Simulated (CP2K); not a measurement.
**AM1 run of SiCNClF2 (SMILES N#C[Si](F)(F)Cl)**

Aim: the vertical ionisation energy of SiCNClF2 at AM1, from 2 runs. 

The calculation is run with CP2K 2026.2.

3 further runs of the same task are left out: 3 that didn't finish.

## (1) The molecule

SiCNClF2: 6 atoms, total charge 0, spin state singlet. As SMILES, `N#C[Si](F)(F)Cl`. Geometry: relaxed at PBE0-D4/def2-TZVP.

Bond lengths: N1–C2 1.150 Å, C2–Si3 1.827 Å, Si3–F4 1.567 Å, Si3–F5 1.567 Å, Si3–Cl6 1.998 Å. Angles: N1–C2–Si3 179.1°, C2–Si3–F4 108.2°, C2–Si3–F5 108.2°, C2–Si3–Cl6 110.3°, F4–Si3–F5 108.8°, F4–Si3–Cl6 110.6°, F5–Si3–Cl6 110.6°.

## (2) The energy at AM1

Input file gas.inp:

```
&GLOBAL
  PROJECT gas
  RUN_TYPE ENERGY
  PRINT_LEVEL MEDIUM
&END GLOBAL
&FORCE_EVAL
  METHOD QUICKSTEP
  &DFT
    &QS
      METHOD AM1
      EPS_DEFAULT 1.0E-10
      &SE
        &COULOMB
          CUTOFF [angstrom] 50
          RC_RANGE [angstrom] 0
        &END COULOMB
        &EXCHANGE
          CUTOFF [angstrom] 50
          RC_RANGE [angstrom] 0
        &END EXCHANGE
      &END SE
    &END QS
    &POISSON
      PERIODIC NONE
      POISSON_SOLVER ANALYTIC
    &END POISSON
    &SCF
      SCF_GUESS ATOMIC
      EPS_SCF 1.0E-07
      MAX_SCF 150
      &DIAGONALIZATION
        ALGORITHM STANDARD
      &END DIAGONALIZATION
      &MIXING
        METHOD DIRECT_P_MIXING
        ALPHA 0.4
      &END MIXING
    &END SCF
    &PRINT
      &MOMENTS
        PERIODIC F
        REFERENCE COM
        MAX_MOMENT 1
      &END MOMENTS
      &MO ON
        ENERGIES T
        OCCUPATION_NUMBERS T
        NDIGITS 6
        &EACH
          QS_SCF 0
        &END EACH
        ADD_LAST NUMERIC
      &END MO
      &HIRSHFELD OFF
      &END HIRSHFELD
    &END PRINT
  &END DFT
  &SUBSYS
    &CELL
      ABC 13.4 12.8 12.8
      PERIODIC NONE
    &END CELL
    &COORD
      N      8.406650     5.022950     7.778200
      C      7.511350     5.505850     7.240800
      Si     6.086850     6.291850     6.410500
      F      4.993350     5.194850     6.173100
      F      6.568850     6.834350     5.021800
      Cl     5.362350     7.777050     7.534200
    &END COORD
  &END SUBSYS
&END FORCE_EVAL
```

Run with:

```sh
$ OMP_NUM_THREADS=1 cp2k.psmp gas.inp > gas.out
```

Output:

```text
CP2K| version string:                                       CP2K version 2026.2
[...]
 GLOBAL| Method name                                                        CP2K
[...]
 GLOBAL| Run type                                                         ENERGY
[...]
                             - Atoms:                                          6
[...]
                             - Spherical basis functions:                     24
[...]
 Number of electrons:                                                         34
[...]
     1 P_Mix/Diag. 0.40E+00    0.0     0.65516904       -59.3669580865 -5.94E+01
[...]
    17 DIIS/Diag.  0.56E-07    0.0     0.00000008       -64.9751559560 -1.85E-13
  *** SCF run converged in    17 steps ***
  Core-core repulsion energy [eV]:                           2489.32765932352959
  Core Hamiltonian energy [eV]:                             -2976.23325905392949
  Two-electron integral energy [eV]:                        -2562.31662025424930
  Electronic energy [eV]:                                   -4257.39156918105346
  Total energy [eV]:                                        -1768.06390985752478
  Atomic reference energy [eV]:                              1758.91116647392232
  Heat of formation [kcal/mol]:                              -211.06729331348123
[...]
 SE_DIPOLE| Moment [Debye]          0.75469881      -0.16689615       0.79719193
 SE_DIPOLE| Derivative [a.u.]       0.00000000       0.00000000       0.00000000
 ENERGY| Total FORCE_EVAL ( QS ) energy [hartree]            -64.975155955970550
[...]
```

It took 0.28 s on 1 thread of Arm Neoverse V1, shared host.

## (3) The doublet cation

Input file job.inp:

```
&GLOBAL
    PROJECT job
    RUN_TYPE ENERGY
    PRINT_LEVEL MEDIUM
&END GLOBAL
&FORCE_EVAL
    METHOD QS
    &DFT
        CHARGE 1
        MULTIPLICITY 2
        LSD T
        &QS
            METHOD AM1
            EPS_DEFAULT 1.0E-10
            &SE
                &COULOMB
                    CUTOFF [angstrom] 50
                    RC_RANGE [angstrom] 0
                &END COULOMB
                &EXCHANGE
                    CUTOFF [angstrom] 50
                    RC_RANGE [angstrom] 0
                &END EXCHANGE
            &END SE
        &END QS
        &POISSON
            PERIODIC NONE
            POISSON_SOLVER ANALYTIC
        &END POISSON
        &SCF
            SCF_GUESS ATOMIC
            EPS_SCF 1.0E-07
            MAX_SCF 150
            &DIAGONALIZATION
                ALGORITHM STANDARD
            &END DIAGONALIZATION
            &MIXING
                METHOD DIRECT_P_MIXING
                ALPHA 0.4
            &END MIXING
        &END SCF
        &PRINT
            &MOMENTS
                PERIODIC F
                REFERENCE COM
                MAX_MOMENT 1
            &END MOMENTS
            &MO ON
                ENERGIES T
                OCCUPATION_NUMBERS T
                NDIGITS 6
                &EACH
                    QS_SCF 0
                &END EACH
                ADD_LAST NUMERIC
            &END MO
            &HIRSHFELD OFF
            &END HIRSHFELD
        &END PRINT
    &END DFT
    &SUBSYS
        &CELL
            ABC [angstrom] 13.4 12.8 12.8
            PERIODIC NONE
        &END CELL
        &COORD
            N      8.406650     5.022950     7.778200
            C      7.511350     5.505850     7.240800
            Si     6.086850     6.291850     6.410500
            F      4.993350     5.194850     6.173100
            F      6.568850     6.834350     5.021800
            Cl     5.362350     7.777050     7.534200
        &END COORD
    &END SUBSYS
&END FORCE_EVAL
```

Run with:

```sh
$ OMP_NUM_THREADS=1 cp2k.psmp -i job.inp > job.out 2>&1
```

Output:

```text
CP2K| version string:                                       CP2K version 2026.2
[...]
 GLOBAL| Method name                                                        CP2K
[...]
 GLOBAL| Run type                                                         ENERGY
[...]
                             - Atoms:                                          6
[...]
                             - Spherical basis functions:                     24
[...]
 Number of electrons:                                                         17
[...]
     1 P_Mix/Diag. 0.40E+00    0.0     0.39806041       -58.7048448459 -5.87E+01
[...]
    53 DIIS/Diag.  0.82E-07    0.0     0.00000010       -64.5035718157 -1.71E-13
  *** SCF run converged in    53 steps ***
  Core-core repulsion energy [eV]:                           2489.32765932352959
  Core Hamiltonian energy [eV]:                             -2914.45503761981763
  Two-electron integral energy [eV]:                        -2660.20814899742709
  Electronic energy [eV]:                                   -4244.55911211853072
  Total energy [eV]:                                        -1755.23145279500159
  Atomic reference energy [eV]:                              1758.91116647392232
  Heat of formation [kcal/mol]:                                84.85622002358812
[...]
 SE_DIPOLE| Moment [Debye]         -5.12460829       3.28852168      -2.32839363
 SE_DIPOLE| Derivative [a.u.]       0.00000000       0.00000000       0.00000000
 ENERGY| Total FORCE_EVAL ( QS ) energy [hartree]            -64.503571815664827
[...]
```

Run time: 0.38 s. Hardware: 1 thread of Arm Neoverse V1, shared host.

## (4) Outcome

Level: AM1.

| quantity | value |
| --- | --- |
| singlet SiCNClF2: total energy | -64.97516 Eh |
| singlet SiCNClF2: dipole moment | 1.11 D |
| singlet SiCNClF2: HOMO energy | -13.01 eV |
| singlet SiCNClF2: heat of formation | -211.1 kcal/mol |
| doublet cation: total energy | -64.50357 Eh |
| doublet cation: HOMO energy (highest over α and β) | -17.80 eV |
| doublet cation: heat of formation | 84.9 kcal/mol |
| vertical ionisation energy (to the doublet cation) | 12.832 eV |

Removing an electron at fixed nuclei costs 12.83 eV (296 kcal/mol).
